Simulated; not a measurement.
# interstitial Si in Si: molecular dynamics, part 2 of 3

Purpose: to see whether the interstitial stays in its void or moves on. The start is relaxed first. Runs: 210 steps of 2 fs under a Nosé-Hoover thermostat at 900 K; 300 steps of 2 fs at constant energy, with velocities drawn for 1260 K. The host cell (diamond) has 16 atoms; the extra atom is the last.

DFT PBEsol, plane waves, PAW, scalar-relativistic, no spin polarisation.

## (5) What the atoms did

The trajectory, every 9 steps (energies from step 0); msd is the mean square displacement from the start, the centre of mass held:

| time (fs) | T (K) | potential energy change (meV/atom) | conserved energy change (meV/atom) | msd Si (Å²) |
| --- | --- | --- | --- | --- |
| 0.0 | 900 | 0.0 | 0.00 | 0.000 |
| 18.0 | 308 | 72.7 | 0.45 | 0.016 |
| 36.0 | 503 | 50.9 | 0.20 | 0.030 |
| 54.0 | 452 | 61.5 | 0.29 | 0.047 |
| 72.0 | 441 | 68.6 | 0.25 | 0.062 |
| 90.0 | 307 | 90.5 | 0.42 | 0.071 |
| 108.0 | 644 | 57.1 | 0.24 | 0.068 |
| 126.0 | 466 | 85.6 | 0.42 | 0.069 |
| 144.0 | 574 | 77.7 | 0.37 | 0.065 |
| 162.0 | 635 | 75.8 | 0.40 | 0.061 |
| 180.0 | 846 | 56.4 | 0.28 | 0.063 |
| 198.0 | 560 | 97.3 | 0.45 | 0.081 |
| 216.0 | 537 | 104.9 | 0.43 | 0.095 |
| 234.0 | 733 | 88.6 | 0.39 | 0.099 |
| 252.0 | 671 | 104.4 | 0.40 | 0.110 |
| 270.0 | 703 | 108.0 | 0.48 | 0.122 |
| 288.0 | 1094 | 70.9 | 0.35 | 0.137 |
| 306.0 | 823 | 113.0 | 0.54 | 0.174 |
| 324.0 | 982 | 100.2 | 0.40 | 0.208 |
| 342.0 | 995 | 105.6 | 0.49 | 0.242 |
| 360.0 | 1001 | 110.3 | 0.48 | 0.290 |
| 378.0 | 842 | 134.0 | 0.61 | 0.352 |
| 396.0 | 1037 | 114.2 | 0.51 | 0.407 |
| 414.0 | 989 | 123.9 | 0.53 | 0.453 |
| 420.0 | 886 | 137.3 | 0.61 | 0.468 |

time (fs), T (K) and a bar:
```
      0.0        900 ######################
     18.0        308 
     36.0        503 #######
     54.0        452 #####
     74.0        425 ####
     92.0        342 #
    110.0        635 ############
    128.0        475 ######
    146.0        581 ##########
    164.0        639 ############
    182.0        849 ####################
    200.0        526 ########
    220.0        602 ###########
    238.0        730 ################
    256.0        624 ############
    274.0        803 ###################
    292.0       1085 #############################
    310.0        789 ##################
    328.0       1026 ###########################
    346.0        993 ##########################
    366.0       1002 ##########################
    384.0        856 #####################
    402.0       1108 ##############################
    420.0        886 ######################
```

Pair distribution over the second half of the run:

| r (Å) | g Si–Si |
| --- | --- |
| 0.68 | 0.00 |
| 0.84 | 0.00 |
| 1.00 | 0.00 |
| 1.16 | 0.00 |
| 1.32 | 0.00 |
| 1.48 | 0.00 |
| 1.64 | 0.00 |
| 1.80 | 0.00 |
| 1.96 | 0.00 |
| 2.12 | 0.31 |
| 2.28 | 3.16 |
| 2.44 | 3.25 |
| 2.60 | 0.85 |
| 2.76 | 0.30 |
| 2.92 | 0.18 |
| 3.08 | 0.12 |

First peaks of g(r) (not always the tallest), and, where a minimum follows, the mean number of second-named atoms round a first-named one up to the next minimum:

| pair | peak (Å) | height | minimum (Å) | neighbours |
| --- | --- | --- | --- | --- |
| Si–Si | 2.36 | 4.1 | - | - |

Maxima of the velocity power spectrum (cm⁻¹, relative height; resolution about 160 cm⁻¹): 80 (100), 340 (92).

## (6) Snapshots as a file

Positions (Å) and forces (eV/Å):

```xyz
17
Lattice="0.000 5.430 5.430 5.430 0.000 5.430 5.430 5.430 0.000" Properties=species:S:1:pos:R:3:forces:R:3 pbc="T T T" time_fs=70.0 T=451 dE=1.1339
Si    0.382    0.577   -0.332    0.226   -0.560   -0.207
Si    1.353    1.781    1.501   -0.110   -0.356   -0.147
Si    3.011    2.888    0.246   -1.224   -1.160   -1.075
Si    4.576    4.224    1.036    0.675    1.428    0.369
Si    2.299    0.040    2.778    0.488   -0.191   -0.469
Si    3.934    1.349    3.789    0.082   -0.563    0.992
Si    5.303    2.702    2.604    0.263    0.271   -0.841
Si    6.605    4.036    4.232    0.855    0.054   -0.461
Si   -0.070    2.938    3.002   -0.055   -0.799   -0.065
Si    1.594    4.109    4.182   -0.592    0.816   -0.557
Si    2.962    5.182    2.542   -0.663   -0.086   -0.508
Si    4.148    6.544    4.031    0.656    0.836    0.834
Si    2.687    2.498    5.374   -0.161   -0.193    0.651
Si    3.644    3.808    7.084    0.030    0.290   -0.003
Si    5.167    5.007    5.597   -1.187    1.102    0.978
Si    6.699    6.520    6.643    0.292    0.022    0.501
Si    7.472    7.524    8.845    0.426   -0.910    0.008
17
Lattice="0.000 5.430 5.430 5.430 0.000 5.430 5.430 5.430 0.000" Properties=species:S:1:pos:R:3:forces:R:3 pbc="T T T" time_fs=140.0 T=564 dE=1.3211
Si    0.635    0.496   -0.479   -1.105   -0.108   -0.261
Si    1.339    1.664    1.382    1.200    0.057    0.106
Si    2.959    3.054   -0.001   -1.593   -0.625    0.471
Si    4.492    4.454    0.951    1.371   -0.432   -0.120
Si    2.476    0.058    2.798   -0.491   -0.040    0.270
Si    3.981    1.409    3.987    0.165   -0.229    0.365
Si    5.304    2.703    2.549    0.156    0.966   -0.030
Si    6.502    4.125    4.253    0.369   -0.238   -0.574
Si   -0.054    2.824    2.861    0.155   -1.125    0.164
Si    1.550    3.988    3.986    0.105    0.988   -0.520
Si    3.048    5.139    2.483   -0.952    0.179    1.093
Si    4.270    6.790    4.383   -0.052   -0.220   -0.512
Si    2.462    2.545    5.447    1.331   -0.437    0.244
Si    3.609    3.707    7.192   -0.917    0.355   -0.432
Si    5.046    5.158    5.893   -0.510   -0.902   -1.106
Si    6.617    6.504    6.671    0.643    0.555    0.773
Si    7.530    7.110    8.796    0.126    1.254    0.067
17
Lattice="0.000 5.430 5.430 5.430 0.000 5.430 5.430 5.430 0.000" Properties=species:S:1:pos:R:3:forces:R:3 pbc="T T T" time_fs=210.0 T=472 dE=1.8886
Si    0.507    0.212   -0.403   -1.295   -0.524   -1.529
Si    1.583    1.108    1.295    1.261    1.819    0.417
Si    2.609    3.159    0.230   -0.416   -1.230    0.027
Si    4.386    4.417    0.982    0.169    0.021    0.477
Si    2.774    0.112    3.003   -0.607   -0.781   -0.883
Si    4.175    1.507    4.003    0.133    0.582    1.921
Si    5.248    2.861    2.557    0.840    0.509   -0.865
Si    6.496    4.374    4.049   -0.345   -0.143    0.323
Si    0.006    2.206    2.532   -0.203    1.250    1.246
Si    1.366    3.848    3.782    1.008    0.091   -0.414
Si    3.058    5.530    2.579   -1.139   -1.101    0.254
Si    4.112    6.755    4.321    0.485   -0.029    0.331
Si    2.555    2.606    5.448    0.069   -0.203    0.202
Si    3.690    3.683    7.343   -0.080   -0.574   -1.240
Si    5.002    5.038    5.695    0.319    0.519    0.668
Si    6.614    6.549    6.857    0.049    0.371   -0.737
Si    7.586    7.764    8.880   -0.248   -0.580   -0.198
17
Lattice="0.000 5.430 5.430 5.430 0.000 5.430 5.430 5.430 0.000" Properties=species:S:1:pos:R:3:forces:R:3 pbc="T T T" time_fs=280.0 T=963 dE=1.3913
Si    0.148   -0.067   -0.287   -0.719   -0.278    0.576
Si    1.393    0.992    1.326    1.599    1.071    0.092
Si    2.708    2.812    0.022   -0.881   -0.753    1.178
Si    4.023    4.297    1.262    0.392    0.306   -0.372
Si    2.998    0.016    2.864   -0.947    0.051   -0.695
Si    4.310    1.589    4.026   -0.557   -1.368    0.610
Si    5.399    2.903    2.612    0.388    1.000   -0.922
Si    6.501    4.660    4.063    0.147   -0.142    0.001
Si    0.209    2.252    2.862   -1.546   -0.034   -0.708
Si    1.463    3.836    3.901   -0.850    1.753   -0.698
Si    2.573    5.559    2.725    0.535   -0.802   -0.233
Si    4.028    6.597    4.277    0.925    0.056   -0.052
Si    2.632    2.600    5.268    1.420   -0.460    1.560
Si    3.917    3.609    7.046    0.248   -0.276    0.544
Si    5.134    5.269    5.854    0.202   -0.286   -0.427
Si    6.672    6.779    6.656   -0.394   -0.107   -0.070
Si    7.658    8.023    8.676    0.037    0.269   -0.386
17
Lattice="0.000 5.430 5.430 5.430 0.000 5.430 5.430 5.430 0.000" Properties=species:S:1:pos:R:3:forces:R:3 pbc="T T T" time_fs=350.0 T=991 dE=1.8463
Si   -0.170   -0.126    0.244   -0.812   -0.585   -0.809
Si    1.194    1.396    1.292    1.133   -0.188    0.231
Si    2.775    2.492   -0.183   -1.412   -0.903    1.669
Si    3.513    3.820    1.415    1.800    1.954    0.722
Si    2.802    0.004    2.472    0.221    0.965    0.199
Si    4.270    1.319    3.942   -0.617   -0.881    0.475
Si    5.333    2.948    2.705    0.141   -0.132   -0.663
Si    6.659    4.515    3.954   -0.263   -0.206   -0.474
Si    0.175    2.613    3.026   -1.570   -1.270   -1.068
Si    1.383    3.988    4.298   -1.253    1.882    0.503
Si    2.378    5.397    2.789    0.703    0.569   -0.669
Si    4.115    6.401    4.170    1.115   -0.131   -0.605
Si    2.852    2.681    5.275    1.841   -0.687    0.372
Si    4.208    3.832    6.867   -0.625   -0.808    0.991
Si    5.560    5.255    5.760   -0.026    0.815   -0.610
Si    6.806    7.014    6.611   -0.670   -0.428    1.568
Si    7.915    8.178    8.518    0.294    0.035   -1.833
17
Lattice="0.000 5.430 5.430 5.430 0.000 5.430 5.430 5.430 0.000" Properties=species:S:1:pos:R:3:forces:R:3 pbc="T T T" time_fs=420.0 T=886 dE=2.3338
Si   -0.409    0.083    0.343   -0.914   -2.561   -1.534
Si    0.873    1.424    1.473    2.581    0.397   -0.478
Si    2.659    2.355   -0.007   -0.669   -0.633   -0.644
Si    3.643    3.813    1.426    0.978    0.888    0.444
Si    2.664    0.016    2.322   -0.390    0.970    0.679
Si    3.939    1.121    3.992   -1.258    0.485    1.085
Si    5.168    2.559    2.790    0.463   -0.099   -1.715
Si    6.633    4.070    3.608    0.358    0.196    1.000
Si    0.102    2.763    3.014   -0.828    0.444   -0.013
Si    1.190    4.113    4.427    0.670    1.131    1.128
Si    2.561    5.306    2.895   -1.133   -0.551   -0.770
Si    4.243    6.334    3.960    0.293    0.972    0.949
Si    2.825    2.790    5.574    0.352   -0.310   -0.612
Si    4.359    4.384    6.636   -1.403   -2.292    0.707
Si    5.801    5.338    5.346    1.365    1.186   -0.584
Si    6.863    6.844    6.873   -0.069    0.044    0.478
Si    8.653    8.415    8.482   -0.397   -0.267   -0.121
```

Reading of run 1. Against a set 900 K the second half averages 872 K, going from 472 to 886 K over that half. The conserved energy strays from its start by at most 0.61 meV/atom, 0.7 % of the mean kinetic energy, so a step of 2 fs is short enough over this time. The atom that moves most swings out by 1.68 Å (the median distance to the nearest neighbour, bonds to H left out, is 2.33 Å), and none ends a neighbour distance from its start. The interstitial Si17 strays up to 1.79 Å from where this run began and ends 1.79 Å from it (the host's drift taken out).

## (7) Run 2

300 steps of 2 fs at constant energy, with velocities drawn for 1260 K, starting from the last frame of an earlier run, with new velocities.

Contents of input.yaml:

```yaml
crystal:
  lattice:
    - [0.0, 5.43, 5.43]
    - [5.43, 0.0, 5.43]
    - [5.43, 5.43, 0.0]
  atoms:
    - { symbol: Si, position: [0.07690488, -0.01365875, -0.06163908] }
    - { symbol: Si, position: [0.18631971, 0.08495187, 0.07589001] }
    - { symbol: Si, position: [-0.02864371, 0.02732333, 0.46235696] }
    - { symbol: Si, position: [0.14702532, 0.11560327, 0.55523196] }
    - { symbol: Si, position: [-0.03000775, 0.45761125, 0.03300216] }
    - { symbol: Si, position: [0.10805732, 0.62706301, 0.09836474] }
    - { symbol: Si, position: [0.01667349, 0.4971554, 0.45456523] }
    - { symbol: Si, position: [0.09617093, 0.56821457, 0.65337467] }
    - { symbol: Si, position: [0.52252143, 0.03255482, -0.01373648] }
    - { symbol: Si, position: [0.67680566, 0.13853741, 0.08065775] }
    - { symbol: Si, position: [0.51934031, 0.0137861, 0.45778325] }
    - { symbol: Si, position: [0.55715513, 0.17210191, 0.6092565] }
    - { symbol: Si, position: [0.5100689, 0.51653354, 0.00374237] }
    - { symbol: Si, position: [0.6133321, 0.60879973, 0.19402502] }
    - { symbol: Si, position: [0.44957864, 0.53494218, 0.53343426] }
    - { symbol: Si, position: [0.63114697, 0.63461431, 0.62924912] }
    - { symbol: Si, position: [0.75909769, 0.80287013, 0.79065005] }
basis:
  ecutwfc: 420.0
kpoints:
  mp_grid: { grid: [2, 2, 2] }
hamiltonian:
  xc: pbesol
  pseudopotentials: { kind: paw, paw: { folder: soft_1 } }
scf:
  occupations: { method: fermi_dirac, width: 0.02 }
  lower_state_search: "off"
md:
  timestep: 2
  n_steps: 300
  ensemble: nve
  temperature: 1260.0
  initial_velocities: maxwell_boltzmann
  seed: 546818
```

Launch:

```bash
$ dft run input.yaml --threads 1 --pin off --max-ram 3072MiB --backend cpu --events-out ev --progress --plain --runs-dir out
```

The program printed (excerpt; [...] marks lines left out):

```text
Warning: md: disabling space-group detection — thermal motion breaks the input geometry's symmetry, so no spatial operation reduces the k-mesh or symmetrises the density; time reversal is kept, so that k and −k are solved as one point where they differ and the mesh holds both, and exact [...]
Warning: <dir> the record states the generating functional pbe (its physics header spells it `PBE`), which answers neither for hamiltonian.xc's functional nor for the pbesol family's — results may be inconsistent (PPs are generated against a specific XC)
Warning: RAYON_NUM_THREADS=1 ignored (pool sized by the plan → 1); use --threads N
[...]
Pseudopotentials: kind: paw
[...]
md step     6: t =    12.00 fs  T =  1295.7 K  F+E_penalty+E_count = -10559.07553805 eV  E_kin = 2.679720 eV  conserved = -10556.39581783 eV  (5 SCF iters)
[...]
md step    12: t =    24.00 fs  T =  1326.5 K  F+E_penalty+E_count = -10559.13913106 eV  E_kin = 2.743328 eV  conserved = -10556.39580324 eV  (5 SCF iters)
[...]
md step    18: t =    36.00 fs  T =  1268.9 K  F+E_penalty+E_count = -10559.01946451 eV  E_kin = 2.624221 eV  conserved = -10556.39524337 eV  (5 SCF iters)
[...]
md step    22: t =    44.00 fs  T =  1187.9 K  F+E_penalty+E_count = -10558.85197809 eV  E_kin = 2.456721 eV  conserved = -10556.39525661 eV  (5 SCF iters)
md step    23: t =    46.00 fs  T =  1161.2 K  F+E_penalty+E_count = -10558.79665217 eV  E_kin = 2.401563 eV  conserved = -10556.39508873 eV  (4 SCF iters)
```

## (8) More of the same log: dynamics from the last frame of the run before

Output, continued (excerpt; [...] marks lines left out):

```text
md step    24: t =    48.00 fs  T =  1133.5 K  F+E_penalty+E_count = -10558.73920732 eV  E_kin = 2.344317 eV  conserved = -10556.39489052 eV  (4 SCF iters)
[...]
md step    37: t =    74.00 fs  T =  1076.3 K  F+E_penalty+E_count = -10558.62045083 eV  E_kin = 2.225874 eV  conserved = -10556.39457681 eV  (5 SCF iters)
[...]
  atom   5  Si    -0.12980513    -1.76042403     0.54132475
  atom   6  Si    -0.58142840    -0.93918849     1.82033130
  atom   7  Si     0.56782736     0.77924330    -0.42488900
  atom   8  Si     0.02533187     1.22504024     0.66946801
[...]
--- Band table (eV; the first three rows and the last of 8) ---
[...]
--- MD trajectory: 300 steps, t = 0.0 → 600.0 fs ---
  final state: T = 1236.4 K   F+E_penalty+E_count = -10558.95417583 eV   E_kin = 2.557160 eV
  conserved energy: peak-to-peak 7.098e-3 eV (4.175e-4 eV/atom) over 600.0 fs
```

Run time: 23 min. Hardware: 1 thread of Arm Neoverse V1, shared host; peak memory 0.62 GiB.

## (9) The trajectory

The trajectory, every 22 steps (energies from step 0); msd is the mean square displacement from the start, the centre of mass held:

| time (fs) | T (K) | potential energy change (meV/atom) | total energy change (meV/atom) | msd Si (Å²) |
| --- | --- | --- | --- | --- |
| 0.0 | 1260 | 0.0 | 0.00 | 0.000 |
| 44.0 | 1188 | 8.8 | -0.01 | 0.137 |
| 88.0 | 1152 | 13.1 | -0.04 | 0.322 |
| 132.0 | 988 | 33.1 | 0.02 | 0.529 |
| 176.0 | 1095 | 20.1 | 0.00 | 0.612 |
| 220.0 | 1152 | 13.1 | 0.03 | 0.616 |
| 264.0 | 1091 | 20.6 | 0.14 | 0.599 |
| 308.0 | 983 | 33.8 | 0.07 | 0.616 |
| 352.0 | 1013 | 30.0 | -0.11 | 0.577 |
| 396.0 | 1032 | 27.8 | 0.05 | 0.571 |
| 440.0 | 891 | 45.0 | 0.14 | 0.659 |
| 484.0 | 990 | 32.8 | 0.04 | 0.700 |
| 528.0 | 1008 | 30.7 | 0.08 | 0.703 |
| 572.0 | 1444 | -22.5 | -0.16 | 0.683 |
| 600.0 | 1236 | 2.7 | -0.12 | 0.710 |

time (fs), T (K) and a bar:
```
      0.0       1260 #######################
     26.0       1324 ##########################
     52.0       1081 #############
     78.0       1112 ###############
    104.0        996 ########
    130.0       1027 ##########
    156.0       1032 ##########
    182.0        922 ####
    208.0       1286 ########################
    234.0       1137 ################
    260.0       1063 ############
    286.0       1241 ######################
    314.0       1179 ##################
    340.0       1152 #################
    366.0        849 
    392.0       1077 #############
    418.0        963 ######
    444.0        925 ####
    470.0        972 #######
    496.0       1027 ##########
    522.0       1135 ################
    548.0       1146 ################
    574.0       1393 ##############################
    600.0       1236 #####################
```

Pair distribution over the second half of the run:

| r (Å) | g Si–Si |
| --- | --- |
| 0.68 | 0.00 |
| 0.84 | 0.00 |
| 1.00 | 0.00 |
| 1.16 | 0.00 |
| 1.32 | 0.00 |
| 1.48 | 0.00 |
| 1.64 | 0.00 |
| 1.80 | 0.00 |
| 1.96 | 0.00 |
| 2.12 | 0.35 |
| 2.28 | 2.42 |
| 2.44 | 2.84 |
| 2.60 | 1.29 |
| 2.76 | 0.63 |
| 2.92 | 0.50 |
| 3.08 | 0.51 |

First peaks of g(r) (not always the tallest), and, where a minimum follows, the mean number of second-named atoms round a first-named one up to the next minimum:

| pair | peak (Å) | height | minimum (Å) | neighbours |
| --- | --- | --- | --- | --- |
| Si–Si | 2.36 | 3.1 | - | - |

Maxima of the velocity power spectrum (cm⁻¹, relative height; resolution about 110 cm⁻¹): 80 (74), 170 (60), 320 (100).

(Part 2 of 3 ends here.)
